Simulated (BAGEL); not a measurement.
**CH6GaN (SMILES [CH3][GaH][NH2]) at PBE0/6-31G(d) (density fitting with qzvpp-jkfit, spherical functions)**

Aim: the energy change on altering one bond length of CH6GaN at PBE0/6-31G* (density fitting with qzvpp-jkfit, spherical functions), from 2 runs. 

Program for the calculation: BAGEL 1.2.2.

1 further run of the same task is left out (it didn't finish). Runs told in other sessions of the task aren't counted.

### 1 The molecule

CH6GaN has 9 atoms, charge 0, and is taken as a singlet. SMILES: `[CH3][GaH][NH2]`. The shape is that of a PBE0-D4/def2-TZVP optimisation.

Bond lengths: C1–Ga2 1.962 Å, Ga2–N3 1.819 Å, C1–H4 1.093 Å, C1–H5 1.093 Å, C1–H6 1.091 Å, Ga2–H7 1.566 Å, N3–H8 1.006 Å, N3–H9 1.006 Å. Some angles: C1–Ga2–N3 118.1°, C1–Ga2–H7 126.4°, N3–Ga2–H7 115.5°, Ga2–C1–H4 110.4°, Ga2–C1–H5 110.5°, Ga2–C1–H6 111.7°, Ga2–N3–H8 124.0°, Ga2–N3–H9 124.3°, H4–C1–H5 107.2°, H4–C1–H6 108.5°.

### 2 The energy at PBE0/6-31G(d) (density fitting with qzvpp-jkfit, spherical functions)

input.json reads:

```json
{ "bagel": [

{
  "title": "molecule",
  "basis": "6-31gs.json",
  "df_basis": "qzvpp-jkfit",
  "angstrom": true,
  "geometry": [
    { "atom": "C", "xyz": [   -0.279100,    0.944700,   -1.124800 ] },
    { "atom": "Ga", "xyz": [    0.513400,   -0.531900,   -0.104400 ] },
    { "atom": "N", "xyz": [   -0.068200,   -0.807600,    1.596800 ] },
    { "atom": "H", "xyz": [   -0.756000,    0.568300,   -2.033100 ] },
    { "atom": "H", "xyz": [    0.493400,    1.652200,   -1.435600 ] },
    { "atom": "H", "xyz": [   -1.026300,    1.483500,   -0.540100 ] },
    { "atom": "H", "xyz": [    1.617900,   -1.521300,   -0.608700 ] },
    { "atom": "H", "xyz": [    0.276500,   -1.536600,    2.197700 ] },
    { "atom": "H", "xyz": [   -0.771600,   -0.251300,    2.052200 ] }
  ]
},
{
  "title": "ks",
  "xc_func": "pbe0"
},
{
  "title": "print",
  "file": "orbitals.molden",
  "orbitals": true
}

]}
```

The basis set 6-31G* is read from a file made from the Basis Set Exchange's data (not shown).

Launch:

```sh
$ BAGEL_NUM_THREADS=1 BAGEL input.json > input.out
```

What it wrote:

```text
* using 1 threads per process

  ===============================================================
  ===============================================================

  *** Geometry ***

  { "atom" : "C", "xyz" : [     -0.527423,      1.785224,     -2.125564 ] },
  { "atom" : "Ga", "xyz" : [      0.970185,     -1.005145,     -0.197287 ] },
  { "atom" : "N", "xyz" : [     -0.128879,     -1.526143,      3.017515 ] },
  { "atom" : "H", "xyz" : [     -1.428633,      1.073931,     -3.842002 ] },
  { "atom" : "H", "xyz" : [      0.932391,      3.122206,     -2.712891 ] },
  { "atom" : "H", "xyz" : [     -1.939426,      2.803409,     -1.020641 ] },
  { "atom" : "H", "xyz" : [      3.057388,     -2.874840,     -1.150276 ] },
  { "atom" : "H", "xyz" : [      0.522509,     -2.903753,      4.153051 ] },
  { "atom" : "H", "xyz" : [     -1.458113,     -0.474888,      3.878096 ] },

  Number of auxiliary basis functions:      526

  Since a DF basis is specified, we compute 2- and 3-index integrals:
    o Being stored without compression. Storage requirement is 0.022 GB

  Number of basis functions:       72
  Number of electrons      :       50

    * METHOD: MOLECULE                             0.23

  *** Kohn-Sham DFT ***

    * Removing 14978 points whose weight is below 1.00e-10
    * Grid points: 119176

  === Nuclear Repulsion ===
   188.6306445280

       - DIIS with orbital gradients will be used.

  === KS iteration (pbe0 / 6-31gs.json) ===
      0      -1941.31957002          0.09699953           0.23
      1      -1768.61619488          0.24510790           0.23
      2      -1937.19647673          0.10411328           0.23
      3      -1830.80840157          0.25479075           0.22
      4      -1939.61168505          0.23887393           0.23
      5      -1941.62488730          0.22430225           0.22
      6      -1943.04170159          0.21114076           0.22
      7      -1943.52724678          0.21062775           0.22
      8      -1942.68984661          0.14480023           0.23
      9      -2016.63439673          0.06862697           0.22
     10      -1955.89888300          0.16826852           0.22
     11      -2019.57260149          0.07315450           0.22
     12      -2020.10230210          0.04946412           0.22
     13      -2020.32189045          0.03962556           0.22
     14      -2020.67057894          0.00482338           0.23
     15      -2020.67264428          0.00361064           0.23
     16      -2020.67719108          0.00088838           0.23
     17      -2020.67745166          0.00010187           0.23
     18      -2020.67745612          0.00001306           0.23
     19      -2020.67745618          0.00000512           0.22
     20      -2020.67745619          0.00000099           0.23
     21      -2020.67745619          0.00000065           0.23
     22      -2020.67745619          0.00000013           0.23
     23      -2020.67745619          0.00000005           0.22
     24      -2020.67745619          0.00000003           0.22
     25      -2020.67745619          0.00000001           0.23
     26      -2020.67745619          0.00000000           0.23
    * SCF iteration converged.

    * Permanent dipole moment:
           (    0.242795,    -0.134011,    -0.262300) a.u.

    * METHOD: KS                                   6.47

    * METHOD: PRINT                                0.01

  ===============================================================
```

Run time: 6.9 s. Hardware: 1 thread of Arm Neoverse V2, shared host; peak memory 0.44 GiB.

### 3 The distorted shape

dft.json reads:

```json
{ "bagel": [

{
  "title": "molecule",
  "basis": "6-31gs.json",
  "df_basis": "qzvpp-jkfit",
  "angstrom": true,
  "geometry": [
    { "atom": "C", "xyz": [    0.186181,    1.165260,   -2.485763 ] },
    { "atom": "Ga", "xyz": [    0.978681,   -0.311340,   -1.465363 ] },
    { "atom": "N", "xyz": [   -0.068200,   -0.807600,    1.596800 ] },
    { "atom": "H", "xyz": [   -0.290719,    0.788860,   -3.394063 ] },
    { "atom": "H", "xyz": [    0.958681,    1.872760,   -2.796563 ] },
    { "atom": "H", "xyz": [   -0.561019,    1.704060,   -1.901063 ] },
    { "atom": "H", "xyz": [    2.083181,   -1.300740,   -1.969663 ] },
    { "atom": "H", "xyz": [    0.276500,   -1.536600,    2.197700 ] },
    { "atom": "H", "xyz": [   -0.771600,   -0.251300,    2.052200 ] }
  ]
},
{ "title": "ks", "xc_func": "pbe0" },
{ "title": "print", "file": "orbitals.molden", "orbitals": true }

]}
```

The basis set 6-31G* is read from a file made from the Basis Set Exchange's data (not shown).

Launch:

```sh
$ BAGEL_NUM_THREADS=1 BAGEL dft.json > dft.out
```

What it wrote:

```text
* using 1 threads per process

  ===============================================================
  ===============================================================

  *** Geometry ***

  { "atom" : "C", "xyz" : [      0.351831,      2.202022,     -4.697411 ] },
  { "atom" : "Ga", "xyz" : [      1.849439,     -0.588347,     -2.769135 ] },
  { "atom" : "N", "xyz" : [     -0.128879,     -1.526143,      3.017515 ] },
  { "atom" : "H", "xyz" : [     -0.549379,      1.490729,     -6.413850 ] },
  { "atom" : "H", "xyz" : [      1.811645,      3.539003,     -5.284738 ] },
  { "atom" : "H", "xyz" : [     -1.060172,      3.220207,     -3.592488 ] },
  { "atom" : "H", "xyz" : [      3.936642,     -2.458042,     -3.722124 ] },
  { "atom" : "H", "xyz" : [      0.522509,     -2.903753,      4.153051 ] },
  { "atom" : "H", "xyz" : [     -1.458113,     -0.474888,      3.878096 ] },

  Number of auxiliary basis functions:      526

  Since a DF basis is specified, we compute 2- and 3-index integrals:
    o Being stored without compression. Storage requirement is 0.022 GB

  Number of basis functions:       72
  Number of electrons      :       50

    * METHOD: MOLECULE                             0.23

  *** Kohn-Sham DFT ***

    * Removing 13509 points whose weight is below 1.00e-10
    * Grid points: 120645

  === Nuclear Repulsion ===
   152.1069269687

       - DIIS with orbital gradients will be used.

  === KS iteration (pbe0 / 6-31gs.json) ===
      0      -1929.97904028          0.07841538           0.23
      1      -1698.34923637          0.19577411           0.23
      2      -1880.92280048          0.09427403           0.22
      3      -1929.45372896          0.21047770           0.23
      4      -1935.83307206          0.15714878           0.23
      5      -1939.46046639          0.14250321           0.23
      6      -1940.05252026          0.14673182           0.22
      7      -1921.50788623          0.14120236           0.23
      8      -1935.10607277          0.12927297           0.22
      9      -1998.11910377          0.11787377           0.22
[... 25 lines of this table left out ...]
     35      -2020.50335489          0.00000004           0.22
     36      -2020.50335489          0.00000005           0.23
     37      -2020.50335489          0.00000003           0.23
     38      -2020.50335489          0.00000001           0.23
    * SCF iteration converged.

    * Permanent dipole moment:
           (   -0.313690,    -0.566195,     1.671516) a.u.

    * METHOD: KS                                   9.25

    * METHOD: PRINT                                0.01

  ===============================================================
```

Run time: 9.6 s. Hardware: 1 thread of Arm Neoverse V2, shared host; peak memory 0.45 GiB.

### 4 Results

At PBE0/6-31G* (density fitting with qzvpp-jkfit, spherical functions):

| quantity | value |
| --- | --- |
| first shape: total energy | -2020.67746 Eh |
| first shape: dipole moment | 0.97 D |
| first shape: HOMO energy | -6.94 eV |
| first shape: LUMO energy | -0.12 eV |
| first shape: HOMO–LUMO gap | 6.82 eV |
| distorted shape: total energy | -2020.50335 Eh |
| distorted shape: dipole moment | 4.56 D |
| distorted shape: HOMO energy | -4.08 eV |
| distorted shape: LUMO energy | -2.61 eV |
| distorted shape: HOMO–LUMO gap | 1.48 eV |
| energy change with the Ga2–N3 bond stretched from 1.819 to 3.274 Å | 4.738 eV |

**Reading.** With the Ga2–N3 bond stretched from 1.819 to 3.274 Å the energy rises by 4.74 eV (109 kcal/mol). The first shape isn't relaxed at this level, so the change isn't measured from a minimum. A restricted reference can't describe the breaking bond well at this length.
